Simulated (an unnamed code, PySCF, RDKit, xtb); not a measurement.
# Which structure has the formula [GaAlBSiH6]+?, part 2 of 2

Given the formula [GaAlBSiH6]+ (charge +1) and nothing else, which arrangement of the atoms is the most stable in the gas at 298.15 K, and what are its properties?

xtb, the unnamed code and PySCF; isolated molecules. The steps go on from the part before.

## Step 11: c014 at MP2/def2-TZVPP

File input.yaml:

```yaml
crystal:
  periodic: [false, false, false]
  atoms:
    - symbol: Al
      position_ang: [0.149517, 0.526431, -0.820370]
    - symbol: B
      position_ang: [1.710895, 1.676689, -0.535422]
    - symbol: Ga
      position_ang: [-4.147014, -0.616629, 0.476850]
    - symbol: Si
      position_ang: [-1.837123, -0.799450, -1.041505]
    - symbol: H
      position_ang: [1.386859, 0.970459, 0.474940]
    - symbol: H
      position_ang: [-1.996304, -0.535795, -2.518550]
    - symbol: H
      position_ang: [1.850453, 0.833195, -1.478677]
    - symbol: H
      position_ang: [2.662214, 2.378041, -0.361524]
    - symbol: H
      position_ang: [-1.110374, -2.120252, -0.979661]
    - symbol: H
      position_ang: [0.641467, 2.305010, -0.829041]
basis:
  gaussian:
    orbitals: def2-TZVPP
total_charge: 1
correlation:
  method: mp2
  frozen_orbitals: {Al: 5, Si: 5, B: 1, Ga: 9, H: 0}
```

Launch:

```bash
$ dft run input.yaml --threads 2 --pin off --max-ram 4350MiB --events-out events.jsonl --progress --plain --runs-dir runs
```

Output, shortened:

```text
Warning: RAYON_NUM_THREADS=2 ignored (pool sized by the plan → 2); use --threads N
Functional definition: HF
  name "HF"
[...]
1460 factors; integrals over basis functions are off by at most 1.1e-3 eV
[...]
mean field -67539.87355741 eV, -2482.0445730643 hartree, gradient 2.6e-6 eV, S^2 0.000000; 1 other end points of the search recorded, 0 dependent functions left out
20 core orbitals not correlated: weight in the atoms' cores, before any rotation towards them, 1.000 or more for the frozen orbitals, at most 0.000 for the correlated occupied ones
reference -67539.87355741 eV, -2482.0445730643 hartree; 14, 14 occupied and 213, 213 virtual orbitals, 1460 factors
second order -14.00217523 eV of doubles, -0.00000000 eV of singles
Total energy: -67553.87573264 eV, -2482.5591435130 hartree
```

Run time: 9.3 s. Hardware: 2 threads of Intel Xeon Platinum 8259CL at 2.50GHz (Skylake/Cascade Lake), shared host; peak memory 0.61 GiB.

## Step 12: c036ar at CCSD(T)/def2-SVP

File input.yaml:

```yaml
crystal:
  periodic: [false, false, false]
  atoms:
    - {symbol: Al, position_ang: [0.434420, -1.190748, -0.699420]}
    - {symbol: B, position_ang: [-1.082631, -0.281804, -1.963120]}
    - {symbol: Ga, position_ang: [-2.456395, 0.613988, -3.092184]}
    - {symbol: Si, position_ang: [-0.101863, 1.087785, -0.729291]}
    - {symbol: H, position_ang: [-1.595209, -1.151909, -1.236831]}
    - {symbol: H, position_ang: [-0.224606, -0.847928, -2.663543]}
    - {symbol: H, position_ang: [-3.423221, 1.588476, -3.813619]}
    - {symbol: H, position_ang: [-0.919476, 1.648593, 0.375654]}
    - {symbol: H, position_ang: [0.809237, 2.031816, -1.423990]}
    - {symbol: H, position_ang: [0.793422, -2.714781, -0.679269]}
basis:
  gaussian: {orbitals: def2-SVP}
total_charge: 1
correlation: {method: ccsd_t, frozen_orbitals: {Al: 5, Si: 5, B: 1, Ga: 9, H: 0}}
```

Launch:

```bash
$ dft run input.yaml --threads 2 --pin off --max-ram 4350MiB --events-out events.jsonl --progress --plain --runs-dir runs
```

Output, shortened:

```text
Warning: RAYON_NUM_THREADS=2 ignored (pool sized by the plan → 2); use --threads N
Functional definition: HF
  name "HF"
[...]
1100 factors; integrals over basis functions are off by at most 1.1e-3 eV
[...]
mean field -67526.58137360 eV, -2481.5560943191 hartree, gradient 3.0e-6 eV, S^2 0.000000; 1 other end points of the search recorded, 0 dependent functions left out
20 core orbitals not correlated: weight in the atoms' cores, before any rotation towards them, 1.000 or more for the frozen orbitals, at most 0.000 for the correlated occupied ones
reference -67526.58137360 eV, -2481.5560943191 hartree; 14, 14 occupied and 78, 78 virtual orbitals, 1100 factors
second order -12.55539612 eV of doubles, -0.00000000 eV of singles
cycle   1  -13.04189936 eV  change   -4.9e-1 eV  update   1.1e-1
[...]
cycle  10  -13.67495805 eV  change    2.3e-5 eV  update   1.5e-5
perturbative correction -0.50375713 eV, -0.0185127329 hartree
Total energy: -67540.76008878 eV, -2482.0771524912 hartree
```

Run time: 8.7 s. Hardware: 2 threads of Intel Xeon Platinum 8259CL at 2.50GHz (Skylake/Cascade Lake), shared host.

## Step 13: The ranking

Energies in kcal/mol from c014; G adds the thermal terms to the CCSD(T)/def2-SVP + MP2/def2-TZVPP - MP2/def2-SVP energy.

| label | SMILES | spin | PBE0-D3(BJ)/def2-SVP | HF/def2-SVP | MP2/def2-SVP | CCSD(T)/def2-SVP + MP2/def2-TZVPP - MP2/def2-SVP | G | share at equilibrium | T1 |
| --- | --- | --- | --- | --- | --- | --- | --- | --- | --- |
| c014 | [Ga][SiH2][Al]123[H][BH]1([H]2)[H]3 ‡ | singlet | 0.0 | 0.0 | 0.0 | 0.0 | 0.0 | 100.0 % | 0.014 |
| c036ar | [GaH][BH2]1[AlH][SiH2]1 ‡ | singlet | 11.7 | 15.0 | 7.3 | 13.2 | 12.7 | < 0.1 % | 0.014 |
| c065ar | [GaH2][Si]12[H][AlH]13[H][BH]32 ‡ | singlet | 30.3 | 30.0 | 22.3 | 27.2 | 25.1 | < 0.1 % | 0.014 |

‡ marks the bonded skeleton alone, with all bonds drawn single: no Lewis structure was assigned that passes a check against the bond lengths.

Lowest found: c014, `[Ga][SiH2][Al]123[H][BH]1([H]2)[H]3` ‡, a singlet of point group Cs. Bond lengths: Al1–B2 1.960 Å, Al1–Si4 2.399 Å, Ga3–Si4 2.770 Å, B2–H5 1.275 Å, Si4–H6 1.509 Å, B2–H7 1.273 Å, B2–H8 1.195 Å, Si4–H9 1.509 Å, B2–H10 1.275 Å. Some angles: B2–Al1–Si4 176.0°, Al1–Si4–Ga3 127.1°, Al1–B2–H5 65.6°, Al1–B2–H7 65.8°, Al1–B2–H8 180.0°, Al1–B2–H10 65.6°, Al1–Si4–H6 94.6°, Al1–Si4–H9 94.7°, Ga3–Si4–H6 115.9°, Ga3–Si4–H9 115.9°.

```xyz
10

Al    0.1495    0.5264   -0.8204
B     1.7109    1.6767   -0.5354
Ga   -4.1470   -0.6166    0.4768
Si   -1.8371   -0.7994   -1.0415
H     1.3869    0.9705    0.4749
H    -1.9963   -0.5358   -2.5185
H     1.8505    0.8332   -1.4787
H     2.6622    2.3780   -0.3615
H    -1.1104   -2.1203   -0.9797
H     0.6415    2.3050   -0.8290
```

‡ marks the bonded skeleton alone, with all bonds drawn single: no Lewis structure was assigned that passes a check against the bond lengths.

## Step 14: Density, orbitals and dipole (PBE0/def2-TZVPD)

File input.yaml:

```yaml
crystal:
  periodic: [false, false, false]
  atoms:
    - {symbol: Al, position_ang: [0.149517, 0.526431, -0.820370]}
    - {symbol: B, position_ang: [1.710895, 1.676689, -0.535422]}
    - {symbol: Ga, position_ang: [-4.147014, -0.616629, 0.476850]}
    - {symbol: Si, position_ang: [-1.837123, -0.799450, -1.041505]}
    - {symbol: H, position_ang: [1.386859, 0.970459, 0.474940]}
    - {symbol: H, position_ang: [-1.996304, -0.535795, -2.518550]}
    - {symbol: H, position_ang: [1.850453, 0.833195, -1.478677]}
    - {symbol: H, position_ang: [2.662214, 2.378041, -0.361524]}
    - {symbol: H, position_ang: [-1.110374, -2.120252, -0.979661]}
    - {symbol: H, position_ang: [0.641467, 2.305010, -0.829041]}
basis:
  gaussian:
    orbitals: def2-TZVPD
total_charge: 1
hamiltonian:
  xc: {name: PBE0}
output: {forces: true, orbitals: {seedname: orbitals}}
```

Launch:

```bash
$ dft run input.yaml --threads 2 --pin off --max-ram 4350MiB --events-out events.jsonl --progress --plain --runs-dir runs
```

Output, shortened:

```text
Warning: RAYON_NUM_THREADS=2 ignored (pool sized by the plan → 2); use --threads N
Functional definition: PBE0
  name "PBE0"
[...]
1485 factors; their error is unknown
[...]
mean field -67605.69951508 eV, -2484.4636323903 hartree, gradient 2.8e-5 eV, S^2 0.000000; 0 other end points of the search recorded, 0 dependent functions left out
[...]
reference -67605.69955887 eV, -2484.4636339995 hartree; 34, 34 occupied and 197, 197 virtual orbitals, 1485 factors
[...]
Atom 5 at    -1.996304    -0.535795    -2.518550 Å, force     0.039383    -0.007584     0.127607 eV/Å
Atom 6 at     1.850453     0.833195    -1.478677 Å, force    -0.043171     0.090356     0.117647 eV/Å
Atom 7 at     2.662214     2.378041    -0.361524 Å, force    -0.256635    -0.188343    -0.045931 eV/Å
Atom 8 at    -1.110374    -2.120252    -0.979661 Å, force    -0.036642     0.128618    -0.004587 eV/Å
Atom 9 at     0.641467     2.305010    -0.829041 Å, force     0.116273    -0.096849     0.033538 eV/Å
Dipole moment:     0.470113     0.303166     0.041471 e Å
```

Run time: 11 s. Hardware: 2 threads of Intel Xeon Platinum 8259CL at 2.50GHz (Skylake/Cascade Lake), shared host; peak memory 0.74 GiB.

## Step 15: Frequencies after a tight-binding relaxation (GFN2-xTB)

File start.xyz:

```xyz
10
c014
Al     0.149517     0.526431    -0.820370
B      1.710895     1.676689    -0.535422
Ga    -4.147014    -0.616629     0.476850
Si    -1.837123    -0.799450    -1.041505
H      1.386859     0.970459     0.474940
H     -1.996304    -0.535795    -2.518550
H      1.850453     0.833195    -1.478677
H      2.662214     2.378041    -0.361524
H     -1.110374    -2.120252    -0.979661
H      0.641467     2.305010    -0.829041
```

Launch:

```bash
$ xtb start.xyz --gfn 2 --ohess tight --chrg 1
```

Output, shortened:

```text
[...]
         ::                     SUMMARY                     ::
         :::::::::::::::::::::::::::::::::::::::::::::::::::::
         :: total energy              -7.881598791148 Eh    ::
         :: gradient norm              0.000173810183 Eh/a0 ::
         :: HOMO-LUMO gap              1.972868605688 eV    ::
         ::.................................................::
         :: SCC energy                -7.930445669616 Eh    ::
         :: -> isotropic ES            0.114276941898 Eh    ::
         :: -> anisotropic ES         -0.017501379861 Eh    ::
         :: -> anisotropic XC         -0.026183841303 Eh    ::
         :: -> dispersion             -0.008625068914 Eh    ::
         :: repulsion energy           0.048846878468 Eh    ::
         :: add. restraining           0.000000000000 Eh    ::
         :: total charge               1.000000000000 e     ::
         :::::::::::::::::::::::::::::::::::::::::::::::::::::
[...]
          | TOTAL ENERGY               -7.881598791128 Eh   |
          | TOTAL ENTHALPY             -7.825002976923 Eh   |
          | TOTAL FREE ENERGY          -7.869655335831 Eh   |
          | GRADIENT NORM               0.000173744354 Eh/α |
[...]
```

## Step 16: Electronic excitations (TD-CAM-B3LYP/def2-SVPD)

An in-house driver calls PySCF's response routines at TD-CAM-B3LYP/def2-SVPD; it has no typed input.

Output:

```text
coarse grid: 40192 points
cycle   1  E = -2484.5754156771  dE = -2.695e-01  |g| = 4.438e-01  |ddm| = 3.661e+00
cycle   2  E = -2484.6015818887  dE = -2.617e-02  |g| = 4.337e-01  |ddm| = 1.391e+00
cycle   3  E = -2484.6254281877  dE = -2.385e-02  |g| = 3.417e-02  |ddm| = 4.642e-01
cycle   4  E = -2484.6258255245  dE = -3.973e-04  |g| = 1.348e-02  |ddm| = 1.503e-01
cycle   5  E = -2484.6259092809  dE = -8.376e-05  |g| = 3.586e-03  |ddm| = 4.580e-02
cycle   6  E = -2484.6259154673  dE = -6.186e-06  |g| = 8.650e-04  |ddm| = 1.360e-02
final grid: 80552 points
cycle   7  E = -2484.6259276644  dE = -5.212e-07  |g| = 5.280e-04  |ddm| = 5.053e-03
cycle   8  E = -2484.6259277650  dE = -1.006e-07  |g| = 4.024e-04  |ddm| = 2.104e-03
cycle   9  E = -2484.6259278216  dE = -5.666e-08  |g| = 6.804e-05  |ddm| = 8.617e-04
cycle  10  E = -2484.6259278254  dE = -3.710e-09  |g| = 4.141e-05  |ddm| = 2.675e-04
cycle  11  E = -2484.6259278264  dE = -1.090e-09  |g| = 6.456e-06  |ddm| = 1.968e-04
cycle  12  E = -2484.6259278265  dE = -3.320e-11  |g| = 1.376e-06  |ddm| = 2.136e-05
converged SCF energy = -2484.6259278265

Static polarisability (au): isotropic 120.566, principal 78.916 93.375 189.408

Singlet excitations
state   eV       nm        f      main configurations
  1   3.0290    409.3   0.01930   H->L 0.88, H->L+2 0.10
  2   3.1655    391.7   0.00642   H->L+1 0.99
  3   4.2660    290.6   0.00009   H->L+3 0.98
  4   4.5180    274.4   0.24133   H->L+4 0.67, H->L+2 0.26
  5   4.6163    268.6   0.35533   H->L+2 0.57, H->L+4 0.30
  6   5.7917    214.1   0.36321   H-1->L 0.79, H-1->L+2 0.12
  7   6.1548    201.4   0.01023   H-1->L+1 0.72, H-1->L+3 0.18
  8   6.3134    196.4   0.00992   H-1->L+3 0.65, H-1->L+1 0.24

Triplet excitations (Tamm-Dancoff, eV): 2.2586 2.4545 3.3167
```

The roots found:

| excited state | energy (eV) | strength |
| --- | --- | --- |
| 1 | 3.029 | 0.0193 |
| 2 | 3.166 | 0.0064 |
| 3 | 4.266 | 0.0001 |
| 4 | 4.518 | 0.2413 |
| 5 | 4.616 | 0.3553 |
| 6 | 5.792 | 0.3632 |
| 7 | 6.155 | 0.0102 |
| 8 | 6.313 | 0.0099 |

## Step 17: NMR shieldings (GIAO PBE0/pcSseg-1)

An in-house driver calls PySCF's response routines at GIAO PBE0/pcSseg-1; it has no typed input.

Output:

```text
coarse grid: 40192 points
cycle   1  E = -2484.1186923893  dE = -3.390e-01  |g| = 9.083e-01  |ddm| = 2.847e+00
cycle   2  E = -2484.1050022741  dE =  1.369e-02  |g| = 9.820e-01  |ddm| = 1.617e+00
cycle   3  E = -2484.2047339317  dE = -9.973e-02  |g| = 5.571e-02  |ddm| = 7.132e-01
cycle   4  E = -2484.2049135482  dE = -1.796e-04  |g| = 1.840e-02  |ddm| = 5.912e-02
cycle   5  E = -2484.2050264022  dE = -1.129e-04  |g| = 3.387e-03  |ddm| = 2.788e-02
cycle   6  E = -2484.2050293414  dE = -2.939e-06  |g| = 9.130e-04  |ddm| = 8.428e-03
final grid: 80552 points
cycle   7  E = -2484.2050618431  dE = -1.714e-08  |g| = 9.867e-04  |ddm| = 3.915e-03
cycle   8  E = -2484.2050617536  dE =  8.955e-08  |g| = 1.251e-03  |ddm| = 4.087e-03
cycle   9  E = -2484.2050622054  dE = -4.518e-07  |g| = 1.141e-04  |ddm| = 1.978e-03
cycle  10  E = -2484.2050622084  dE = -3.080e-09  |g| = 1.509e-05  |ddm| = 1.658e-04
cycle  11  E = -2484.2050622085  dE = -4.366e-11  |g| = 1.946e-06  |ddm| = 2.147e-05
converged SCF energy = -2484.2050622085

GIAO shielding tensors (ppm)
atom      isotropic    diamagn.    paramagn.     s11        s22        s33       span
  0 Al     435.193     798.716    -363.523    292.825    299.846    712.909    420.084
  1 B      132.483     197.731     -65.248    113.151    115.825    168.471     55.320
  2 Ga    1510.440    2633.180   -1122.741    912.233    988.559   2630.527   1718.295
  3 Si     557.747     880.135    -322.387    520.445    570.355    582.442     61.996
  4 H       30.501      33.325      -2.824     28.720     29.203     33.581      4.861
  5 H       28.408      27.889       0.519     24.519     26.361     34.345      9.826
  6 H       30.145      28.562       1.583     28.163     28.573     33.701      5.538
  7 H       27.593      26.355       1.239     24.301     24.349     34.129      9.828
  8 H       28.409      28.367       0.042     24.519     26.361     34.346      9.827
  9 H       30.502      28.533       1.970     28.722     29.203     33.583      4.861
```

Isotropic shieldings (absolute, not shifts):

| atoms | shielding (ppm) |
| --- | --- |
| Al1 | 435.2 |
| B2 | 132.5 |
| Ga3 | 1510.4 |
| Si4 | 557.7 |
| H5 | 30.50 |
| H6 | 28.41 |
| H7 | 30.15 |
| H8 | 27.59 |
| H9 | 28.41 |
| H10 | 30.50 |

## Step 18: One electron fewer at the same geometry (PBE0/def2-TZVPD)

Changes to input.yaml since step 14:

```diff
@@ -16,5 +16,7 @@
     orbitals: def2-TZVPD
-total_charge: 1
+total_charge: 2
+magnetization:
+  spin_polarized: true
+  initial_magnetization: 1
 hamiltonian:
-  xc: {name: PBE0}
-output: {forces: true, orbitals: {seedname: orbitals}}
+  xc: pbe0
```

Launch:

```bash
$ dft run input.yaml --threads 2 --pin off --max-ram 4350MiB --events-out events.jsonl --progress --plain --runs-dir runs
```

Output, shortened:

```text
Warning: RAYON_NUM_THREADS=2 ignored (pool sized by the plan → 2); use --threads N
Functional definition: PBE0
  name "PBE0"
[...]
1485 factors; their error is unknown
[...]
mean field -67593.48371160 eV, -2484.0147098925 hartree, gradient 2.0e-5 eV, S^2 0.760696; 0 other end points of the search recorded, 0 dependent functions left out
reference -67593.48375336 eV, -2484.0147114272 hartree; 34, 33 occupied and 197, 198 virtual orbitals, 1485 factors
Total energy: -67593.48375336 eV, -2484.0147114272 hartree
```

Wall time 15 s (2 threads of Intel Xeon Platinum 8259CL at 2.50GHz (Skylake/Cascade Lake), shared host); peak memory 0.92 GiB.

Difference from the parent: 12.22 eV.

## Step 19: One electron more at the same geometry (PBE0/def2-TZVPD)

Changes to input.yaml since step 18:

```diff
@@ -16,3 +16,2 @@
     orbitals: def2-TZVPD
-total_charge: 2
 magnetization:
@@ -20,3 +19,5 @@
   initial_magnetization: 1
+scf:
+  lower_state_search: "off"
 hamiltonian:
-  xc: pbe0
+  xc: {name: PBE0}
```

Launch:

```bash
$ dft run input.yaml --threads 2 --pin off --max-ram 4350MiB --events-out events.jsonl --progress --plain --runs-dir runs
```

Output, shortened:

```text
Warning: RAYON_NUM_THREADS=2 ignored (pool sized by the plan → 2); use --threads N
Functional definition: PBE0
  name "PBE0"
[...]
1485 factors; their error is unknown
[...]
mean field -67610.65235509 eV, -2484.6456459033 hartree, gradient 4.4e-6 eV, S^2 0.769448; 0 other end points of the search recorded, 0 dependent functions left out
reference -67610.65241006 eV, -2484.6456479236 hartree; 35, 34 occupied and 196, 197 virtual orbitals, 1485 factors
Total energy: -67610.65241006 eV, -2484.6456479236 hartree
Checks for a lower state left out: stability, starts, cluster_reference, orbital_swaps, neighbouring_geometries, increment
```

Wall time 12 s (2 threads of Intel Xeon Platinum 8259CL at 2.50GHz (Skylake/Cascade Lake), shared host); peak memory 0.82 GiB.

Parent less the species with the added electron: 4.95 eV.

## Step 20: The triplet at the same geometry (PBE0/def2-TZVPD)

Changes to input.yaml since step 19:

```diff
@@ -16,7 +16,6 @@
     orbitals: def2-TZVPD
+total_charge: 1
 magnetization:
   spin_polarized: true
-  initial_magnetization: 1
-scf:
-  lower_state_search: "off"
+  initial_magnetization: 2
 hamiltonian:
```

Launch:

```bash
$ dft run input.yaml --threads 2 --pin off --max-ram 4350MiB --events-out events.jsonl --progress --plain --runs-dir runs
```

Output, shortened:

```text
Warning: RAYON_NUM_THREADS=2 ignored (pool sized by the plan → 2); use --threads N
Functional definition: PBE0
  name "PBE0"
[...]
1485 factors; their error is unknown
[...]
mean field -67603.49134866 eV, -2484.3824837709 hartree, gradient 9.1e-6 eV, S^2 2.014885; 5 other end points of the search recorded, 0 dependent functions left out
reference -67603.49139498 eV, -2484.3824854733 hartree; 35, 33 occupied and 196, 198 virtual orbitals, 1485 factors
Total energy: -67603.49139498 eV, -2484.3824854733 hartree
```

Run time: 49 s. Hardware: 2 threads of Intel Xeon Platinum 8259CL at 2.50GHz (Skylake/Cascade Lake), shared host; peak memory 1.3 GiB.

It lies 2.21 eV above the singlet.

## Step 21: Outcome

What follows sums up all 2 parts.

| quantity | value |
| --- | --- |
| lowest structure found | [Ga][SiH2][Al]123[H][BH]1([H]2)[H]3 ‡, singlet, Cs |
| next finalist | [GaH][BH2]1[AlH][SiH2]1 ‡, singlet, 12.7 kcal/mol higher in G |
| share at equilibrium, among the finalists | 100.0 % |
| funnel | 123 starts, 90 minima at GFN2-xTB, 10 screening runs, 5 rescued, 3 relaxed, 3 ranked |
| harmonic wavenumbers, lowest and highest (PBE0-D3(BJ)/def2-SVP) | 40 and 2740 cm⁻¹ |
| rotational constants, same geometry | 0.2733, 0.02236, 0.02092 cm⁻¹ |
| HOMO energy (PBE0/def2-TZVPD) | -10.48 eV |
| LUMO energy (PBE0/def2-TZVPD) | -6.42 eV |
| HOMO–LUMO gap (PBE0/def2-TZVPD) | 4.07 eV |
| lowest excitation (TD-CAM-B3LYP/def2-SVPD) | 3.03 eV (f = 0.019) |
| strongest of the states computed, same level | 5.79 eV (f = 0.363) |
| lowest triplet excitation, same level, Tamm-Dancoff | 2.26 eV |
| vertical ionisation energy | 12.22 eV |
| vertical recombination energy (electron added) | 4.95 eV |
| vertical triplet less singlet | +2.21 eV |

`[Ga][SiH2][Al]123[H][BH]1([H]2)[H]3` ‡ comes out lowest. It came from a random start; the drawn patterns missed it. Among the finalists first place is clear (12.7 kcal/mol); structures outside the list aren't covered. PBE0-D3(BJ)/def2-SVP, HF/def2-SVP and MP2/def2-SVP already put its bonding pattern lowest among the structures in one piece. A loose complex, c878, lay -2.3 kcal/mol from the best structure in one piece at the screening level; it was neither relaxed nor ranked, and may be the true minimum. The search is not exhaustive (a finite list of starts, one conformer a finalist), so a lower isomer can't be ruled out. Patterns outside the rules of the enumeration were met only by chance.

‡ marks the bonded skeleton alone, with all bonds drawn single: no Lewis structure was assigned that passes a check against the bond lengths.
